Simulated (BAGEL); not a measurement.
**CH2GaNO (GaH2(NCO)): HF/cc-pVDZ (density fitting with qzvpp-jkfit)**

Aim: the energy change on altering one bond length of CH2GaNO (GaH2(NCO)) at HF/cc-pVDZ (density fitting with qzvpp-jkfit), from 2 runs. 

Program for the calculation: BAGEL 1.2.2.

8 further runs of the same task are left out: 6 that didn't finish, 2 set aside as unsound or not needed.

## 1. The molecule

The species is CH2GaNO (6 atoms), meant as a singlet with charge 0. As SMILES, `[H][Ga]([H])[N]=C=O`. The shape comes from GFN2-xTB, which is rough for such elements, and wasn't checked as a minimum.

Bond lengths: Ga1–N4 1.821 Å, N4–C5 1.197 Å, C5–O6 1.155 Å, Ga1–H2 1.546 Å, Ga1–H3 1.545 Å. Angles: Ga1–N4–C5 178.4°, N4–C5–O6 179.9°, H2–Ga1–N4 116.8°, H3–Ga1–N4 116.6°, H2–Ga1–H3 126.6°.

## 2. A single-point energy at HF/cc-pVDZ (density fitting with qzvpp-jkfit)

input.json

```json
{ "bagel" : [

{
  "title" : "molecule",
  "basis" : "cc-pvdz.json",
  "df_basis" : "qzvpp-jkfit",
  "angstrom" : true,
  "geometry" : [
    { "atom" : "Ga", "xyz" : [    0.634050,    1.100680,   -0.000710 ] },
    { "atom" : "H", "xyz" : [    2.176110,    1.007170,    0.048140 ] },
    { "atom" : "H", "xyz" : [   -0.210390,    2.394530,   -0.031980 ] },
    { "atom" : "N", "xyz" : [   -0.282780,   -0.472230,   -0.021410 ] },
    { "atom" : "C", "xyz" : [   -0.872970,   -1.513430,   -0.004830 ] },
    { "atom" : "O", "xyz" : [   -1.444020,   -2.516730,    0.010780 ] }
  ]
},
{ "title" : "hf" },
{ "title" : "print", "file" : "orbitals.molden", "orbitals" : true }

]}
```

The basis set cc-pVDZ is read from a file made from the Basis Set Exchange's data (not shown).

Command:

```sh
BAGEL_NUM_THREADS=1 BAGEL input.json > input.out
```

The log of the run:

```text
* using 1 threads per process

  ===============================================================
  ===============================================================

  *** Geometry ***

  { "atom" : "Ga", "xyz" : [      1.198181,      2.079984,     -0.001342 ] },
  { "atom" : "H", "xyz" : [      4.112252,      1.903275,      0.090971 ] },
  { "atom" : "H", "xyz" : [     -0.397579,      4.525006,     -0.060433 ] },
  { "atom" : "N", "xyz" : [     -0.534377,     -0.892385,     -0.040459 ] },
  { "atom" : "C", "xyz" : [     -1.649674,     -2.859968,     -0.009127 ] },
  { "atom" : "O", "xyz" : [     -2.728802,     -4.755930,      0.020371 ] },

  Number of auxiliary basis functions:      531

  Since a DF basis is specified, we compute 2- and 3-index integrals:
    o Being stored without compression. Storage requirement is 0.027 GB

  Number of basis functions:       79
  Number of electrons      :       54

    * METHOD: MOLECULE                             0.29

  *** RHF ***

  === Nuclear Repulsion ===
   207.5974570680

      * DIIS with orbital gradients will be used.

  === RHF iteration (cc-pvdz.json) ===
      0      -2091.41578612          0.01567806           0.08
      1      -2091.54131910          0.01093075           0.07
      2      -2091.60197627          0.00132379           0.07
      3      -2091.60321895          0.00042751           0.07
      4      -2091.60332130          0.00008259           0.07
      5      -2091.60332625          0.00005273           0.07
      6      -2091.60332824          0.00001620           0.07
      7      -2091.60332871          0.00000602           0.07
      8      -2091.60332876          0.00000348           0.07
      9      -2091.60332879          0.00000125           0.07
     10      -2091.60332879          0.00000038           0.07
     11      -2091.60332879          0.00000017           0.07
     12      -2091.60332879          0.00000009           0.07
     13      -2091.60332879          0.00000002           0.07
     14      -2091.60332879          0.00000001           0.07
     15      -2091.60332879          0.00000001           0.07
    * SCF iteration converged.

    * Permanent dipole moment:
           (   -0.574319,    -0.989104,    -0.001949) a.u.

    * METHOD: HF                                   1.37

    * METHOD: PRINT                                0.02

  ===============================================================
```

Wall time 1.8 s (1 thread of Arm Neoverse V1, shared host); peak memory 0.13 GiB.

## 3. The distorted shape

calc.json

```json
{ "bagel" : [

{
  "title" : "molecule",
  "basis" : "cc-pvdz.json",
  "df_basis" : "qzvpp-jkfit",
  "angstrom" : "true",
  "geometry" : [
    { "atom" : "Ga", "xyz" : [    0.719700,    1.251161,   -0.003051 ] },
    { "atom" : "H", "xyz" : [    2.261760,    1.157651,    0.045799 ] },
    { "atom" : "H", "xyz" : [   -0.124740,    2.545011,   -0.034321 ] },
    { "atom" : "N", "xyz" : [   -0.197130,   -0.321749,   -0.023751 ] },
    { "atom" : "C", "xyz" : [   -0.787320,   -1.362949,   -0.007171 ] },
    { "atom" : "O", "xyz" : [   -1.444020,   -2.516730,    0.010780 ] }
  ]
},
{
  "title" : "hf"
},
{
  "title" : "print",
  "file" : "orbitals.molden",
  "orbitals" : "true"
}

]}
```

The basis set cc-pVDZ is read from a file made from the Basis Set Exchange's data (not shown).

Command:

```sh
BAGEL_NUM_THREADS=1 BAGEL calc.json > calc.out
```

The log of the run:

```text
* using 1 threads per process

  ===============================================================
  ===============================================================

  *** Geometry ***

  { "atom" : "Ga", "xyz" : [      1.360036,      2.364352,     -0.005766 ] },
  { "atom" : "H", "xyz" : [      4.274107,      2.187643,      0.086548 ] },
  { "atom" : "H", "xyz" : [     -0.235724,      4.809374,     -0.064857 ] },
  { "atom" : "N", "xyz" : [     -0.372522,     -0.608017,     -0.044883 ] },
  { "atom" : "C", "xyz" : [     -1.487819,     -2.575600,     -0.013551 ] },
  { "atom" : "O", "xyz" : [     -2.728802,     -4.755930,      0.020371 ] },

  Number of auxiliary basis functions:      531

  Since a DF basis is specified, we compute 2- and 3-index integrals:
    o Being stored without compression. Storage requirement is 0.027 GB

  Number of basis functions:       79
  Number of electrons      :       54

    * METHOD: MOLECULE                             0.29

  *** RHF ***

  === Nuclear Repulsion ===
   202.5565975786

      * DIIS with orbital gradients will be used.

  === RHF iteration (cc-pvdz.json) ===
      0      -2091.35073297          0.01731724           0.08
      1      -2091.45838803          0.01407030           0.08
      2      -2091.55947737          0.00169159           0.07
      3      -2091.56105641          0.00084097           0.08
      4      -2091.56152645          0.00026205           0.08
      5      -2091.56156832          0.00004842           0.08
      6      -2091.56157173          0.00002501           0.08
      7      -2091.56157280          0.00000989           0.07
      8      -2091.56157292          0.00000570           0.08
      9      -2091.56157297          0.00000220           0.08
     10      -2091.56157298          0.00000120           0.08
     11      -2091.56157298          0.00000048           0.08
     12      -2091.56157298          0.00000013           0.08
     13      -2091.56157298          0.00000006           0.08
     14      -2091.56157298          0.00000002           0.08
     15      -2091.56157298          0.00000001           0.08
     16      -2091.56157298          0.00000000           0.08
    * SCF iteration converged.

    * Permanent dipole moment:
           (   -0.916067,    -1.587768,     0.004476) a.u.

    * METHOD: HF                                   1.52

    * METHOD: PRINT                                0.02

  ===============================================================
```

It took 1.9 s on 1 thread of Arm Neoverse V1, shared host; peak memory 0.13 GiB.

## 4. Summary of results

Level: HF/cc-pVDZ (density fitting with qzvpp-jkfit).

| quantity | value |
| --- | --- |
| first shape: total energy | -2091.60333 Eh |
| first shape: dipole moment | 2.91 D |
| first shape: HOMO energy | -11.18 eV |
| first shape: LUMO energy | 0.98 eV |
| first shape: HOMO–LUMO gap | 12.15 eV |
| distorted shape: total energy | -2091.56157 Eh |
| distorted shape: dipole moment | 4.66 D |
| distorted shape: HOMO energy | -11.47 eV |
| distorted shape: LUMO energy | 0.59 eV |
| distorted shape: HOMO–LUMO gap | 12.06 eV |
| energy change with the C5–O6 bond stretched from 1.155 to 1.328 Å | 1.136 eV |

What this shows: With the C5–O6 bond stretched from 1.155 to 1.328 Å the energy rises by 1.14 eV (110 kJ/mol). The first shape isn't relaxed at this level, so the change isn't measured from a minimum.
